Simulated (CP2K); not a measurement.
# C3H7BCl− (SMILES C=C(C)[BH2-]Cl), step by step, part 2 of 2

CP2K 2026.2. The steps go on from the part before.

## (4) The triplet: a structure relaxation at PM3 (run 3)

File molecule.pdb:

```
HETATM    1 C    MOL A   1       9.957  11.100  10.950  1.00  0.00           C
HETATM    2 C    MOL A   1      10.182   9.893  10.435  1.00  0.00           C
HETATM    3 C    MOL A   1      11.491   9.216  10.567  1.00  0.00           C
HETATM    4 B    MOL A   1       9.084   9.078   9.654  1.00  0.00           B
HETATM    5 Cl   MOL A   1       9.715   8.399   8.120  1.00  0.00          CL
HETATM    6 H    MOL A   1       8.998  11.596  10.849  1.00  0.00           H
HETATM    7 H    MOL A   1      10.701  11.672  11.496  1.00  0.00           H
HETATM    8 H    MOL A   1      11.398   8.344  11.228  1.00  0.00           H
HETATM    9 H    MOL A   1      11.820   8.851   9.583  1.00  0.00           H
HETATM   10 H    MOL A   1      12.285   9.858  10.975  1.00  0.00           H
HETATM   11 H    MOL A   1       8.057   9.685   9.485  1.00  0.00           H
HETATM   12 H    MOL A   1       8.577   8.245  10.362  1.00  0.00           H
END
```

File gas.inp:

```
&GLOBAL
    PROJECT gas
    RUN_TYPE GEO_OPT
    PRINT_LEVEL LOW
&END GLOBAL

&MOTION
    &GEO_OPT
        OPTIMIZER BFGS
        MAX_ITER 100
        MAX_FORCE 4.5E-04
        RMS_FORCE 3.0E-04
    &END GEO_OPT
    &PRINT
        &TRAJECTORY
            &EACH
                GEO_OPT 1
            &END EACH
        &END TRAJECTORY
        &FORCES ON
            &EACH
                GEO_OPT 1
            &END EACH
        &END FORCES
        &RESTART OFF
        &END RESTART
        &RESTART_HISTORY OFF
        &END RESTART_HISTORY
    &END PRINT
&END MOTION

&FORCE_EVAL
    METHOD Quickstep
    &DFT
        CHARGE -1
        MULTIPLICITY 3
        UKS T
        &QS
            METHOD PM3
            EPS_DEFAULT 1.0E-10
            &SE
                &COULOMB
                    CUTOFF [angstrom] 50
                    RC_RANGE [angstrom] 0
                &END COULOMB
                &EXCHANGE
                    CUTOFF [angstrom] 50
                    RC_RANGE [angstrom] 0
                &END EXCHANGE
            &END SE
        &END QS
        &POISSON
            PERIODIC NONE
            POISSON_SOLVER ANALYTIC
        &END POISSON
        &SCF
            SCF_GUESS ATOMIC
            EPS_SCF 1.0E-06
            MAX_SCF 40
            &OT
                MINIMIZER DIIS
                PRECONDITIONER FULL_SINGLE_INVERSE
            &END OT
            &OUTER_SCF
                EPS_SCF 1.0E-06
                MAX_SCF 8
            &END OUTER_SCF
        &END SCF
        &PRINT
            &MOMENTS
                PERIODIC F
                REFERENCE COM
                MAX_MOMENT 1
            &END MOMENTS
            &MULLIKEN OFF
            &END MULLIKEN
            &HIRSHFELD OFF
            &END HIRSHFELD
        &END PRINT
    &END DFT
    &SUBSYS
        &CELL
            ABC 20.2 19.4 19.4
            PERIODIC NONE
        &END CELL
        &TOPOLOGY
            COORD_FILE_NAME molecule.pdb
            COORD_FILE_FORMAT PDB
            CONN_FILE_FORMAT OFF
            &CENTER_COORDINATES
            &END CENTER_COORDINATES
        &END TOPOLOGY
    &END SUBSYS
&END FORCE_EVAL
```

Launch:

```
$ OMP_NUM_THREADS=1 cp2k.psmp gas.inp > gas.out
```

Output:

```text
CP2K| version string:                                       CP2K version 2026.2
[...]
 GLOBAL| Method name                                                        CP2K
[...]
 GLOBAL| Run type                                                        GEO_OPT
[...]
                             - Atoms:                                         12
[...]
                             - Spherical basis functions:                     27
[...]
 Number of electrons:                                                         16
[...]
     1 OT DIIS     0.80E-01    0.0     0.14549726       -25.3371001931 -2.53E+01
[...]
  *** SCF run converged in    36 steps ***
[...]
 ENERGY| Total FORCE_EVAL ( QS ) energy [hartree]            -30.807386030471399
[...]
 OPT| Step number                                                              0
[...]
 OPT| Total energy [hartree]                                      -30.8073860305
[...]
 OPT| Step number                                                             36
[...]
 OPT| Total energy [hartree]                                      -30.8501082856
[...]
 OPT| Step number                                                             37
[...]
 OPT| Total energy [hartree]                                      -30.8501086506
[...]
 ***                    GEOMETRY OPTIMIZATION COMPLETED                      ***
[...]
    10 OT DIIS     0.80E-01    0.0     0.00000073       -30.8501086505 -6.56E-10
  *** SCF run converged in    10 steps ***
  Core-core repulsion energy [eV]:                           1964.32555038356259
  Core Hamiltonian energy [eV]:                             -1266.01570734707479
  Two-electron integral energy [eV]:                        -3075.56798308560928
  Electronic energy [eV]:                                   -2803.79969888987944
  Total energy [eV]:                                         -839.47414850631674
  Atomic reference energy [eV]:                               837.69638098087751
  Heat of formation [kcal/mol]:                               -40.99629630251684
[...]
 SE_DIPOLE| Moment [Debye]         -2.06934867      -0.99970902      -2.22908501
 SE_DIPOLE| Derivative [a.u.]       0.00000000       0.00000000       0.00000000
 ENERGY| Total FORCE_EVAL ( QS ) energy [hartree]            -30.850108650540179
[...]
```

Wall time 25 s (1 thread of Arm Neoverse N1, shared host); peak memory 0.14 GiB.

Step by step:

| step | energy from the first frame kept (eV) | largest force (eV/Å) |
| --- | --- | --- |
| 1 | 0.0000 | 1.3079 |
| 3 | -0.0272 | 0.0933 |
| 5 | -0.0315 | 0.1441 |
| 7 | -0.0364 | 0.1362 |
| 9 | -0.0440 | 0.2054 |
| 11 | -0.0612 | 0.4149 |
| 13 | -0.0693 | 2.1568 |
| 15 | -0.1076 | 1.0897 |
| 17 | -0.2073 | 1.7554 |
| 19 | -0.3130 | 0.6293 |
| 21 | -0.4219 | 1.4883 |
| 23 | -0.5121 | 0.3675 |
| 25 | -0.5647 | 0.3618 |
| 27 | -0.5806 | 0.2214 |
| 29 | -0.5844 | 0.1204 |
| 31 | -0.5866 | 0.0749 |
| 33 | -0.5873 | 0.0344 |
| 35 | -0.5875 | 0.0158 |
| 37 | -0.5875 | 0.0141 |
| 38 | -0.5875 | 0.0141 |

After the run. Bond lengths: C1–C2 1.424 Å, C2–C3 1.462 Å, C2–B4 1.566 Å, B4–Cl5 1.797 Å, C1–H6 1.083 Å, C1–H7 1.082 Å, C3–H8 1.101 Å, C3–H9 1.099 Å, C3–H10 1.100 Å, B4–H11 1.206 Å, B4–H12 1.207 Å. Some angles: C1–C2–C3 120.8°, C1–C2–B4 117.4°, C3–C2–B4 121.8°, C2–B4–Cl5 113.3°, C2–C1–H6 120.9°, C2–C1–H7 120.7°, C2–C3–H8 110.2°, C2–C3–H9 110.7°, C2–C3–H10 112.8°, C2–B4–H11 112.9°.

## (5) Energy and forces at PM3 (run 4)

File molecule.pdb:

```
HETATM    1 C    MOL A   1       9.839  10.766  10.995  1.00  0.00           C
HETATM    2 C    MOL A   1      10.149   9.545  10.331  1.00  0.00           C
HETATM    3 C    MOL A   1      11.387   8.826  10.626  1.00  0.00           C
HETATM    4 B    MOL A   1       9.116   9.012   9.281  1.00  0.00           B
HETATM    5 Cl   MOL A   1       9.862   7.986   8.008  1.00  0.00          CL
HETATM    6 H    MOL A   1       9.191  10.778  11.862  1.00  0.00           H
HETATM    7 H    MOL A   1      10.080  11.718  10.542  1.00  0.00           H
HETATM    8 H    MOL A   1      11.235   8.142  11.476  1.00  0.00           H
HETATM    9 H    MOL A   1      11.700   8.221   9.764  1.00  0.00           H
HETATM   10 H    MOL A   1      12.216   9.497  10.894  1.00  0.00           H
HETATM   11 H    MOL A   1       8.442   9.889   8.800  1.00  0.00           H
HETATM   12 H    MOL A   1       8.197   8.456   9.829  1.00  0.00           H
END
```

File mol.inp:

```
&GLOBAL
  PROJECT mol
  RUN_TYPE ENERGY_FORCE
  PRINT_LEVEL MEDIUM
&END GLOBAL
&FORCE_EVAL
  METHOD QUICKSTEP
  &DFT
    CHARGE -1
    MULTIPLICITY 1
    # Quickstep
    &QS
      METHOD PM3
      EPS_DEFAULT 1.0E-10
      &SE
        &COULOMB
          CUTOFF [angstrom] 50
          RC_RANGE [angstrom] 0
        &END COULOMB
        &EXCHANGE
          CUTOFF [angstrom] 50
          RC_RANGE [angstrom] 0
        &END EXCHANGE
      &END SE
    &END QS
    &POISSON
      PERIODIC NONE
      POISSON_SOLVER ANALYTIC
    &END POISSON
    &SCF
      SCF_GUESS ATOMIC
      EPS_SCF 1.0E-06
      MAX_SCF 100
      ADDED_MOS 4
      &DIAGONALIZATION
        ALGORITHM STANDARD
      &END DIAGONALIZATION
      &MIXING
        METHOD DIRECT_P_MIXING
        ALPHA 0.4
      &END MIXING
    &END SCF
    # extra output
    &PRINT
      &MOMENTS
        PERIODIC F
        REFERENCE COM
        MAX_MOMENT 1
      &END MOMENTS
      &MO ON
        ENERGIES T
        OCCUPATION_NUMBERS T
        NDIGITS 6
        &EACH
          QS_SCF 0
        &END EACH
        ADD_LAST NUMERIC
      &END MO
      &HIRSHFELD OFF
      &END HIRSHFELD
    &END PRINT
  &END DFT
  &SUBSYS
    # box in angstrom
    &CELL
      ABC [angstrom] 20 19.7 19.9
      PERIODIC NONE
    &END CELL
    &TOPOLOGY
      COORD_FILE_NAME molecule.pdb
      COORD_FILE_FORMAT PDB
      CONN_FILE_FORMAT OFF
      &CENTER_COORDINATES
      &END CENTER_COORDINATES
    &END TOPOLOGY
  &END SUBSYS
  &PRINT
    &FORCES ON
    &END FORCES
  &END PRINT
&END FORCE_EVAL
```

Launch:

```
$ OMP_NUM_THREADS=1 cp2k.psmp mol.inp > mol.out
```

Output:

```text
CP2K| version string:                                       CP2K version 2026.2
[...]
 GLOBAL| Method name                                                        CP2K
[...]
 GLOBAL| Run type                                                   ENERGY_FORCE
[...]
                             - Atoms:                                         12
[...]
                             - Spherical basis functions:                     27
[...]
 Number of electrons:                                                         30
[...]
     1 P_Mix/Diag. 0.40E+00    0.0     0.67022001       -23.8865675801 -2.39E+01
[...]
    21 DIIS/Diag.  0.14E-05    0.0     0.00000098       -30.7920960031 -3.57E-11
  *** SCF run converged in    21 steps ***
  Core-core repulsion energy [eV]:                           1964.21762105426137
  Core Hamiltonian energy [eV]:                             -1275.89526216611307
  Two-electron integral energy [eV]:                        -3052.43580595170488
  Electronic energy [eV]:                                   -2802.11316514196551
  Total energy [eV]:                                         -837.89554408770425
  Atomic reference energy [eV]:                               837.69638098087751
  Heat of formation [kcal/mol]:                                -4.59281071521380
[...]
 SE_DIPOLE| Moment [Debye]         -2.51168869       2.70089163      -0.18292481
 SE_DIPOLE| Derivative [a.u.]       0.00000000       0.00000000       0.00000000
 ENERGY| Total FORCE_EVAL ( QS ) energy [hartree]            -30.792096003083017
 FORCES| Atomic forces [hartree/bohr]
 FORCES|   Atom     x               y               z               |f|
 FORCES|      1  1.89902869E-02 -3.74155426E-02 -8.25186289E-03   4.27626832E-02
 FORCES|      2 -4.22160369E-02  5.03258837E-02  8.04219547E-03   6.61782838E-02
 FORCES|      3  9.50676593E-03 -5.62070781E-03 -7.56799380E-05   1.10443054E-02
 FORCES|      4  1.64135732E-02 -6.92788995E-03 -3.65267296E-04   1.78194967E-02
 FORCES|      5 -1.53502162E-03  1.81678394E-03  4.13175214E-03   4.76742813E-03
 FORCES|      6  3.14765112E-03  1.04918088E-03 -5.95362900E-03   6.81573080E-03
 FORCES|      7 -3.57167954E-03 -5.25901953E-03  1.21125526E-03   6.47157790E-03
 FORCES|      8 -1.58881162E-03  1.85789938E-03 -1.41793189E-03   2.82606498E-03
 FORCES|      9  7.27665200E-04 -1.57544028E-03 -6.65989523E-04   1.85877668E-03
 FORCES|     10 -1.66792354E-03  1.42959491E-05  6.35189667E-04   1.78483591E-03
 FORCES|     11  3.84084073E-04 -3.23144285E-03  2.52498156E-03   4.11889249E-03
 FORCES|     12  1.40944673E-03  4.96599917E-03  1.84986440E-04   5.16545330E-03
 FORCES| Sum    -9.02056208E-17 -3.88578059E-16 -3.33066907E-16
[...]
```

Run time: 0.49 s. Hardware: 1 thread of Arm Neoverse N1, shared host; peak memory 0.14 GiB.

## (6) Results

What follows sums up all 2 parts.

| quantity | value |
| --- | --- |
| run 1, PM3: total energy at the end | -30.90026 Eh |
| run 1, PM3: heat of formation | -72.5 kcal/mol |
| triplet, run 2: total energy | -30.80739 Eh |
| triplet, run 2: heat of formation at this unrelaxed shape | -14.2 kcal/mol |
| triplet, run 2: largest force on an atom | 9.749 eV/Å |
| triplet, run 3: total energy at the end | -30.85011 Eh |
| triplet, run 3: heat of formation | -41.0 kcal/mol |
| run 4, PM3: total energy | -30.79210 Eh |
| run 4, PM3: HOMO energy | -1.81 eV |
| run 4, PM3: LUMO energy | 3.93 eV |
| run 4, PM3: HOMO–LUMO gap | 5.74 eV |
| run 4, PM3: heat of formation at this unrelaxed shape | -4.6 kcal/mol |
| run 4, PM3: largest force on an atom | 3.403 eV/Å |
| adiabatic energy of the triplet above the singlet (no zero-point term) | 1.365 eV |

The adiabatic energy of the triplet above the singlet (no zero-point term) is 1.36 eV (132 kJ/mol). The largest force (run 4, PM3) is 3.40 eV/Å: the shape isn't a stationary point for this species at this level. The optimisation (run 1, PM3) took 21 steps. The optimisation (triplet, run 3) took 37 steps.
